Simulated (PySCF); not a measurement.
# C₆H₇NOS: runs on many settings, part 3 of 3

PySCF 2.14.0. Atoms count from 0. The steps go on from the part before.

## Step 6: Indirect couplings: PBE0/IGLO-II

Job settings and geometry (Å):

```
{"job": {"kind": "j", "xc": "PBE0", "basis": "IGLO-II", "grid": 4}, "charge": 0, "multiplicity": 1}
N      3.518311     0.778672     1.142191
C      2.448318     0.636214     0.757169
C      1.132222     0.442469     0.264997
C      0.293031     1.476797     0.232666
S     -1.410378     1.435616    -0.385762
O     -2.193543     2.169717     0.604809
C     -1.625692    -0.376284    -0.046760
C     -0.545717    -1.102859    -0.824024
C      0.815898    -0.966826    -0.149155
H      0.586211     2.457993     0.575300
H     -2.624130    -0.637027    -0.394524
H     -1.566181    -0.538673     1.028094
H     -0.501334    -0.683480    -1.832624
H     -0.790607    -2.163105    -0.916123
H      1.604762    -1.325601    -0.815982
H      0.851232    -1.594678     0.748317
```

Level: PBE0/IGLO-II indirect spin-spin coupling, non-relativistic, gas phase.

Output:

```text
coarse grid: 14632 points
cycle   1  E = -760.2595002121  dE =  1.706e+00  |g| = 9.870e-01  |ddm| = 3.635e+00
cycle   2  E = -759.2297280392  dE =  1.030e+00  |g| = 2.428e+00  |ddm| = 3.490e+00
cycle   3  E = -760.4354066892  dE = -1.206e+00  |g| = 2.310e-01  |ddm| = 2.922e+00
cycle   4  E = -760.4438067176  dE = -8.400e-03  |g| = 1.476e-01  |ddm| = 3.391e-01
cycle   5  E = -760.4483431522  dE = -4.536e-03  |g| = 4.630e-02  |ddm| = 1.359e-01
cycle   6  E = -760.4487250898  dE = -3.819e-04  |g| = 1.946e-02  |ddm| = 3.665e-02
cycle   7  E = -760.4488043712  dE = -7.928e-05  |g| = 3.265e-03  |ddm| = 1.487e-02
cycle   8  E = -760.4488066052  dE = -2.234e-06  |g| = 1.115e-03  |ddm| = 3.786e-03
final grid: 366432 points
cycle   9  E = -760.4518413440  dE = -7.925e-05  |g| = 1.161e-02  |ddm| = 3.500e-02
cycle  10  E = -760.4517966191  dE =  4.472e-05  |g| = 1.815e-02  |ddm| = 2.684e-02
cycle  11  E = -760.4518667006  dE = -7.008e-05  |g| = 3.457e-03  |ddm| = 1.978e-02
cycle  12  E = -760.4518687434  dE = -2.043e-06  |g| = 6.883e-04  |ddm| = 2.847e-03
cycle  13  E = -760.4518688308  dE = -8.734e-08  |g| = 3.363e-04  |ddm| = 7.299e-04
cycle  14  E = -760.4518688533  dE = -2.254e-08  |g| = 1.179e-04  |ddm| = 2.705e-04
cycle  15  E = -760.4518688561  dE = -2.761e-09  |g| = 3.517e-05  |ddm| = 9.621e-05
cycle  16  E = -760.4518688563  dE = -2.401e-10  |g| = 1.155e-05  |ddm| = 3.042e-05
converged SCF energy = -760.4518688563

Indirect spin-spin couplings (Hz)
  i      j    bonds     total        FC       PSO       DSO        SD
  0 N    9 H    4      0.361     0.247     0.065     0.049         -
  0 N   14 H    4      0.237     0.206    -0.023     0.053         -
  0 N   15 H    4      0.293     0.293    -0.068     0.068         -
  1 C    9 H    3      9.334     9.200    -0.117     0.251         -
  1 C   10 H    5      0.524     0.528     0.263    -0.267         -
  1 C   11 H    5      0.584     0.550     0.051    -0.017         -
  1 C   12 H    4     -0.507    -0.534     0.150    -0.122         -
  1 C   13 H    4      0.681     0.662     0.243    -0.223         -
  1 C   14 H    3      4.208     4.142    -0.169     0.235         -
  1 C   15 H    3      3.382     3.340    -0.126     0.167         -
  2 C    9 H    2     -3.036    -1.541    -1.268    -0.226         -
  2 C   10 H    4     -0.621    -0.533     0.226    -0.315         -
  2 C   11 H    4     -0.424    -0.383    -0.286     0.245         -
  2 C   12 H    3      1.325     1.362    -0.150     0.113         -
  2 C   13 H    3     11.256    11.305     0.267    -0.316         -
  2 C   14 H    2     -8.496    -8.469    -0.118     0.091         -
  2 C   15 H    2     -9.281    -9.347    -0.067     0.132         -
  3 C    9 H    1    170.375   170.254    -0.993     1.114         -
  3 C   10 H    3      6.261     6.386     0.293    -0.418         -
  3 C   11 H    3      3.343     3.331    -0.191     0.204         -
  3 C   12 H    4     -0.636    -0.550    -0.184     0.099         -
  3 C   13 H    4     -1.451    -1.328     0.218    -0.342         -
  3 C   14 H    3      6.726     6.819     0.213    -0.305         -
  3 C   15 H    3      6.669     6.771     0.122    -0.224         -
  4 S    9 H    2      5.259     5.443    -0.176    -0.008         -
  4 S   10 H    2      4.678     4.833    -0.171     0.016         -
  4 S   11 H    2      0.380     0.460    -0.088     0.007         -
  4 S   12 H    3      3.402     3.277     0.032     0.093         -
  4 S   13 H    3      4.763     4.750     0.102    -0.088         -
  4 S   14 H    4      1.637     1.646     0.053    -0.062         -
  4 S   15 H    4      2.206     2.227     0.035    -0.056         -
  5 O    9 H    3     -0.454    -0.356    -0.076    -0.021         -
  5 O   10 H    3     -0.010     0.268    -0.363     0.084         -
  5 O   11 H    3     -0.449    -0.306    -0.113    -0.030         -
  5 O   12 H    4      0.468     0.249    -0.049     0.268         -
  5 O   15 H    5     -0.225    -0.266    -0.096     0.138         -
  6 C    9 H    3      2.909     3.034     0.258    -0.383         -
  6 C   10 H    1    133.905   132.648     0.220     1.037         -
  6 C   11 H    1    138.943   137.792     0.034     1.118         -
  6 C   12 H    2     -5.749    -5.824     0.027     0.048         -
  6 C   13 H    2     -3.545    -3.587     0.077    -0.034         -
  6 C   14 H    3      6.776     6.805     0.322    -0.351         -
  6 C   15 H    3      1.888     1.863    -0.053     0.078         -
  7 C   10 H    2     -3.855    -3.889     0.091    -0.057         -
  7 C   11 H    2     -3.585    -3.608     0.064    -0.040         -
  7 C   12 H    1    118.949   117.371     0.522     1.056         -
  7 C   13 H    1    125.150   123.662     0.530     0.958         -
  7 C   14 H    2     -3.740    -3.774     0.074    -0.040         -
  7 C   15 H    2     -4.184    -4.200     0.041    -0.024         -
  8 C    9 H    3      7.426     7.562     0.273    -0.409         -
  8 C   10 H    3      7.216     7.249     0.323    -0.357         -
  8 C   11 H    3      4.302     4.231    -0.145     0.215         -
  8 C   12 H    2     -3.987    -3.996     0.002     0.006         -
  8 C   13 H    2     -3.817    -3.837     0.054    -0.034         -
  8 C   14 H    1    124.735   123.281     0.460     0.994         -
  8 C   15 H    1    122.105   120.600     0.484     1.021         -
  9 H   10 H    4      1.512     1.837     1.665    -1.990         -
  9 H   11 H    4     -0.635    -0.503     0.790    -0.921         -
  9 H   14 H    4     -2.761    -2.623     1.429    -1.567         -
  9 H   15 H    4     -4.001    -3.862     1.337    -1.476         -
 10 H   11 H    2    -12.370   -12.589     1.939    -1.720         -
 10 H   12 H    3      1.483     1.486     0.359    -0.362         -
 10 H   13 H    3      6.615     6.605    -0.097     0.107         -
 10 H   14 H    4      0.204     0.275     1.538    -1.609         -
 10 H   15 H    4     -0.687    -0.614     1.072    -1.145         -
 11 H   12 H    3     11.921    12.029     2.362    -2.470         -
 11 H   13 H    3      1.194     1.251     0.615    -0.673         -
 11 H   14 H    4     -0.327    -0.278     1.406    -1.455         -
 11 H   15 H    4     -0.331    -0.489    -1.347     1.505         -
 12 H   13 H    2    -15.580   -15.655     1.896    -1.821         -
 12 H   14 H    3      4.381     4.371    -0.284     0.295         -
 12 H   15 H    3     10.123    10.230     2.346    -2.454         -
 13 H   14 H    3      2.437     2.516     0.338    -0.417         -
 13 H   15 H    3      4.690     4.703    -0.222     0.209         -
 14 H   15 H    2    -19.933   -20.004     1.796    -1.726         -
```

It took 76 s on 1 thread of Intel Xeon Platinum 8488C, shared host; peak memory 1.1 GiB.

Key values: J(C3,H9) 170.4 Hz, J(C6,H11) 138.9 Hz, J(C6,H10) 133.9 Hz.

## Step 7: Comparing the runs: NMR shifts

Shifts (ppm) of some atoms, chosen among heavy atoms and hydrogens apart, with basis size and wall time:

```
          run     C3     C1    C6   H14   H12     N0    O5  functions  time
PBE0/pcSseg-1  166.0  121.9  56.4  2.28  1.66  319.4  55.2        195  47 s
 LDA/pcSseg-1  172.3  125.6  60.9  2.40  1.80  336.0  87.4        195  38 s
```

## Step 8: Run by run: spin-spin couplings

Couplings (Hz), with basis size and wall time:

```
              run  C3–H9  C6–H11  C6–H10  C8–H14  C7–H13  C8–H15  C7–H12  functions  time
HCTH407/6-31++G**  182.8   153.4   148.6   143.7   140.9   141.8   138.6        208  52 s
     PBE0/IGLO-II  170.4   138.9   133.9   124.7   125.2   122.1   118.9        253  76 s
```

## Step 9: Results

The summary covers parts 1 to 3.

| quantity | value |
| --- | --- |
| ¹³C shifts against TMS (PBE0/pcSseg-1) | 166.0, 121.9, 121.7, 56.4, 33.4, 21.0 ppm |
| ¹H shifts against TMS (PBE0/pcSseg-1) | 7.34, 3.30, 2.73, 2.48, 2.28, 2.06, 1.66 ppm |
| ¹⁵N shifts against NH3 (PBE0/pcSseg-1) | 319.4 ppm |
| ³³S shifts against CS2 (PBE0/pcSseg-1) | 334 ppm |
| ¹⁷O shifts against H2O (PBE0/pcSseg-1) | 55.2 ppm |
| potential on the surface of density 0.002 e/bohr³, 1st and 99th percentile | -1.82 V and 1.35 V |
| lowest singlet (PBE0/def2-SVPD) | 3.97 eV (312 nm), f = 0.032 |
| brightest single state of those computed | state 4, 6.08 eV, f = 0.252 |
| lowest triplet | 3.34 eV |
| largest coupling of the table (HCTH407/6-31++G**) | ¹J(C,H) C3–H9, 182.8 Hz |
| range of the shift of O5 | 55.2 to 87.4 ppm |
| range of J(C3,H9), mean over like pairs | 170.4 to 182.8 Hz |

Single values in the summary come from the first sound run of each kind (PBE0/pcSseg-1; PBE0/def2-SVPD; HCTH407/6-31++G**), which need not be the best level. The most deshielded hydrogen is H9 (hydrogen on an alkene CH), at 7.34 ppm: olefinic region. At PBE0/pcSseg-1: Shielding is most anisotropic at S4 (span 514 ppm, paramagnetic term -881 ppm). By nearest atom (PBE0/pcSseg-1), the HOMO sits on O5 50 %; S4 26 % and the LUMO on C3 29 %; C2 23 %. The first singlet state (HOMO→LUMO 0.96) lies at 3.97 eV and is weak; of the 6 states computed, the strongest absorption comes from state 4 at 6.08 eV. The lowest triplet lies 0.63 eV below the lowest singlet (triplets in Tamm-Dancoff, singlets in full TDDFT). The lowest singlet moves an electron between orbitals on different atoms, a charge-transfer state, which PBE0 without long-range exact exchange places too low; its energy and rank are unsure. In the run at HCTH407/6-31++G**, the largest coupling of the table is C3–H9, 182.8 Hz, of which the Fermi-contact term gives 182.3 Hz. Couplings across rotatable bonds belong to this one conformer; where others are populated, the observed values are averages. Among the atoms with a shift in every run: In ppm, O5 moves most: its shift spreads over 32.1 ppm, from 55.2 (PBE0/pcSseg-1) to 87.4 (LDA/pcSseg-1). The coupling C3–H9, as a mean over pairs of its kind, runs from 170.4 Hz (PBE0/IGLO-II) to 182.8 Hz (HCTH407/6-31++G**). Couplings from bases without tight functions are rough.
